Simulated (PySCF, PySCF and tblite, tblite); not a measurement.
**C5HBrN2O2: a path driven as rotation about a bond, and NMR exchange**

How fast is rotation about a bond in C5HBrN2O2 (`N#CC(=O)/C(Br)=C(/O)C#N`), and when do the exchanging lines merge?

Programs: PySCF 2.14.0 with density-fitted response routines of our own, and tblite 0.8.0. All values are computed, except where a source is named. Atoms count from 0 throughout.

### Step 1. The molecule as given

11 atoms, charge 0, multiplicity 1; geometry from: force field or distance geometry start.

Bonds of the start (Å): C1–C2 1.44, C2–C4 1.51, C2–O3 1.24, C4–Br5 1.88, C4–C6 1.34, C6–C8 1.43, C6–O7 1.39, C8–N9 1.16, N0–C1 1.18, O7–H10 0.98.

### Step 2. GFN2-xTB relaxation, start minimum

Job settings and geometry (Å):

```
{"job": {"xc": "GFN2-xTB", "basis": "xTB", "kind": "relax"}, "charge": 0, "multiplicity": 1}
N      3.608300    -0.207400    -0.014100
C      2.504000     0.145200    -0.228400
C      1.135300     0.523500    -0.453500
O      0.884600     1.665500    -0.876200
C      0.024300    -0.466400    -0.216200
Br     0.389800    -2.264500    -0.637200
C     -1.184100    -0.085700     0.234900
O     -2.207900    -1.003700     0.433700
C     -1.485900     1.254200     0.619700
N     -1.745900     2.334000     0.971300
H     -1.917000    -1.892100     0.140000
```

The run is started by

```
$ OMP_NUM_THREADS=1 python ens_run.py task.json out
```

The driver reads the study from task.json and runs its stages one after another.

The program printed:

```text
step      E/eV     max force
  0    -792.36254    4.039
  1    -791.86142   14.389
  2    -792.56752    2.278
  3    -792.57256    2.253
  4    -792.62545    1.318
  5    -792.60979    1.926
  6    -792.64548    0.373
  7    -792.65135    0.252
  8    -792.66070    0.229
  9    -792.66311    0.154
 10    -792.66760    0.213
 11    -792.67258    0.289
 12    -792.67788    0.246
 13    -792.68151    0.198
 14    -792.68444    0.209
 15    -792.68735    0.236
 16    -792.68992    0.184
 17    -792.69159    0.105
 18    -792.69267    0.092
 19    -792.69389    0.123
 20    -792.69582    0.172
 21    -792.69845    0.191
 22    -792.70102    0.142
 23    -792.70282    0.129
 24    -792.70422    0.152
 25    -792.70592    0.159
 26    -792.70803    0.186
 27    -792.71044    0.201
 28    -792.71316    0.174
 29    -792.71613    0.164
 30    -792.71900    0.154
 31    -792.72175    0.150
 32    -792.72483    0.205
 33    -792.72868    0.298
 34    -792.71363    1.441
 35    -792.73289    0.417
 36    -792.73492    0.254
 37    -792.73957    0.248
 38    -792.74156    0.123
 39    -792.74515    0.112
 40    -792.74626    0.102
 41    -792.74732    0.097
 42    -792.74810    0.150
 43    -792.74882    0.151
 44    -792.74935    0.094
 45    -792.74982    0.088
 46    -792.75041    0.098
 47    -792.75117    0.103
 48    -792.75192    0.098
 49    -792.75229    0.069
 50    -792.75254    0.061
 51    -792.75279    0.046
 52    -792.75324    0.063
 53    -792.75366    0.085
 54    -792.75412    0.107
 55    -792.75453    0.090
 56    -792.75489    0.054
 57    -792.75513    0.036
 58    -792.75526    0.025
 59    -792.75534    0.036
 60    -792.75542    0.054
 61    -792.75551    0.063
 62    -792.75559    0.050
 63    -792.75563    0.025
 64    -792.75565    0.012
 65    -792.75566    0.009
 66    -792.75566    0.005
 67    -792.75567    0.006
 68    -792.75567    0.011
 69    -792.75567    0.006
 70    -792.75568    0.007
 71    -792.75568    0.004
 72    -792.75568    0.002
```

Gain 0.393 eV; displacement 0.41 Å root mean square.

### Step 3. Relaxed scan, rotation

Job settings and geometry (Å):

```
{"job": {"xc": "GFN2-xTB", "basis": "xTB", "coordinate": [["t", [1, 2, 4, 5], 0.25], ["t", [1, 2, 4, 6], 0.25], ["t", [3, 2, 4, 5], 0.25], ["t", [3, 2, 4, 6], 0.25]], "kind": "drive"}, "charge": 0, "multiplicity": 1}
N      3.531975    -0.363270    -0.683143
C      2.483070     0.031453    -0.455941
C      1.165593     0.576993    -0.165969
O      0.980317     1.764271    -0.025892
C      0.105074    -0.423390    -0.059987
Br     0.545715    -2.269412    -0.304522
C     -1.191277    -0.094629     0.209105
O     -2.192022    -0.953499     0.321365
C     -1.568559     1.271842     0.395210
N     -1.961178     2.333734     0.556396
H     -1.893283    -1.871423     0.187414
```

The program printed:

```text
point  coordinate     E/eV
  0     14.700     -792.73991
  1     29.500     -792.69554
  2     44.300     -792.62739
  3     59.300     -792.55014
  4     74.500     -792.48535
  5     89.900     -792.45410
  6    105.300     -792.47006
  7    120.500     -792.52547
  8    135.500     -792.59118
  9    150.300     -792.64326
 10    165.100     -792.67043
 11    180.000     -792.67789
```

The highest point is number 5, 6.6 kcal/mol above the first.

### Step 4. Nudged elastic band, leg 1

Changed since step 3:

```diff
@@ -1,2 +1,2 @@
-{"job": {"xc": "GFN2-xTB", "basis": "xTB", "coordinate": [["t", [1, 2, 4, 5], 0.25], ["t", [1, 2, 4, 6], 0.25], ["t", [3, 2, 4, 5], 0.25], ["t", [3, 2, 4, 6], 0.25]], "kind": "drive"}, "charge": 0, "multiplicity": 1}
+{"job": {"xc": "GFN2-xTB", "basis": "xTB", "kind": "neb"}, "charge": 0, "multiplicity": 1}
 N      3.531975    -0.363270    -0.683143
```

The program printed:

```text
image   E - E0 / eV
  0       0.0000
  1       0.0627
  2       0.2132
  3       0.3033
  4       0.2085
  5       0.1009
  6       0.0771
```

The highest point is number 3, 7.0 kcal/mol above the first.

### Step 5. Saddle search, leg 1

Job settings and geometry (Å):

```
{"job": {"xc": "GFN2-xTB", "basis": "xTB", "kind": "saddle"}, "charge": 0, "multiplicity": 1}
N      2.418483     0.509327    -1.860556
C      1.961653     0.490803    -0.812150
C      1.320250     0.394222     0.490469
O      1.713553     0.916353     1.492289
C      0.131410    -0.519776     0.398858
Br     0.558997    -2.337195     0.801722
C     -1.118603    -0.158896     0.051968
O     -2.175821    -0.967523    -0.064854
C     -1.355001     1.223217    -0.214386
N     -1.519284     2.337097    -0.414045
H     -1.935637    -1.887629     0.130684
```

The program printed:

```text
step      E/eV     max force
  0    -792.45241   0.0321
  1    -792.45442   0.0596
  2    -792.45444   0.0037
lowest wavenumbers (cm-1): -50.7 73.4 78.0 92.1 129.9 180.8
```

Point group C1; 1 imaginary mode, 51i cm⁻¹, carried by N0, O3, C1, Br5. Steps downhill from it reached both ends.

### Step 6. Shieldings, start: BP86/pcSseg-1

Job settings and geometry (Å):

```
{"job": {"kind": "nmr", "xc": "BP86", "basis": "pcSseg-1", "pop": false}, "charge": 0, "multiplicity": 1}
N      3.531975    -0.363270    -0.683143
C      2.483070     0.031453    -0.455941
C      1.165593     0.576993    -0.165969
O      0.980317     1.764271    -0.025892
C      0.105074    -0.423390    -0.059987
Br     0.545715    -2.269412    -0.304522
C     -1.191277    -0.094629     0.209105
O     -2.192022    -0.953499     0.321365
C     -1.568559     1.271842     0.395210
N     -1.961178     2.333734     0.556396
H     -1.893283    -1.871423     0.187414
```

The program printed:

```text
coarse grid: 56304 points
cycle   1  E = -3024.8532088027  dE =  6.632e-01  |g| = 1.436e+00  |ddm| = 3.937e+00
cycle   2  E = -3020.6120750483  dE =  4.241e+00  |g| = 4.044e+00  |ddm| = 7.166e+00
cycle   3  E = -3024.8502068025  dE = -4.238e+00  |g| = 1.071e+00  |ddm| = 6.896e+00
cycle   4  E = -3025.0742762608  dE = -2.241e-01  |g| = 5.284e-01  |ddm| = 1.393e+00
cycle   5  E = -3025.0631479505  dE =  1.113e-02  |g| = 5.526e-01  |ddm| = 9.456e-01
cycle   6  E = -3025.1336802406  dE = -7.053e-02  |g| = 1.449e-01  |ddm| = 5.358e-01
cycle   7  E = -3025.1380135859  dE = -4.333e-03  |g| = 5.140e-02  |ddm| = 1.696e-01
cycle   8  E = -3025.1385690933  dE = -5.555e-04  |g| = 2.359e-02  |ddm| = 6.992e-02
cycle   9  E = -3025.1386809196  dE = -1.118e-04  |g| = 1.061e-02  |ddm| = 2.751e-02
cycle  10  E = -3025.1387060265  dE = -2.511e-05  |g| = 2.396e-03  |ddm| = 1.215e-02
cycle  11  E = -3025.1387070621  dE = -1.036e-06  |g| = 1.132e-03  |ddm| = 2.941e-03
final grid: 118888 points
cycle  12  E = -3025.1387166867  dE =  2.847e-06  |g| = 3.610e-03  |ddm| = 4.523e-03
cycle  13  E = -3025.1386822633  dE =  3.442e-05  |g| = 1.263e-02  |ddm| = 1.293e-02
cycle  14  E = -3025.1387195997  dE = -3.734e-05  |g| = 1.043e-03  |ddm| = 1.000e-02
cycle  15  E = -3025.1387198556  dE = -2.559e-07  |g| = 2.693e-04  |ddm| = 9.677e-04
cycle  16  E = -3025.1387198720  dE = -1.635e-08  |g| = 3.607e-05  |ddm| = 2.897e-04
cycle  17  E = -3025.1387198723  dE = -2.842e-10  |g| = 1.742e-05  |ddm| = 4.899e-05
converged SCF energy = -3025.1387198723

GIAO shielding tensors (ppm)
atom      isotropic    diamagn.    paramagn.     s11        s22        s33       span
  0 N      -58.464     339.312    -397.776   -217.976   -182.653    225.237    443.214
  1 C       67.934     262.304    -194.371    -45.838    -32.611    282.251    328.089
  2 C       20.946     240.634    -219.688    -74.696     63.442     74.093    148.789
  3 O     -270.486     399.536    -670.022   -747.074   -395.165    330.780   1077.853
  4 C       46.262     261.094    -214.832    -26.111     77.298     87.599    113.710
  5 Br    2028.167    3121.875   -1093.707   1504.636   1963.889   2615.977   1111.341
  6 C       42.148     247.321    -205.173    -52.463     62.170    116.737    169.200
  7 O      145.086     382.454    -237.368     71.202    131.380    232.675    161.473
  8 C       67.404     258.907    -191.503    -42.672    -37.609    282.492    325.164
  9 N      -82.842     339.440    -422.282   -231.836   -224.248    207.559    439.395
 10 H       24.854      31.089      -6.235     15.954     26.768     31.841     15.886
```

It took 42 s on 1 thread of Arm Neoverse V1, shared host; peak memory 0.75 GiB.

This run: HOMO -7.37 eV, LUMO -4.67 eV; dipole 5.03 D.

[end of part 1 of 2]
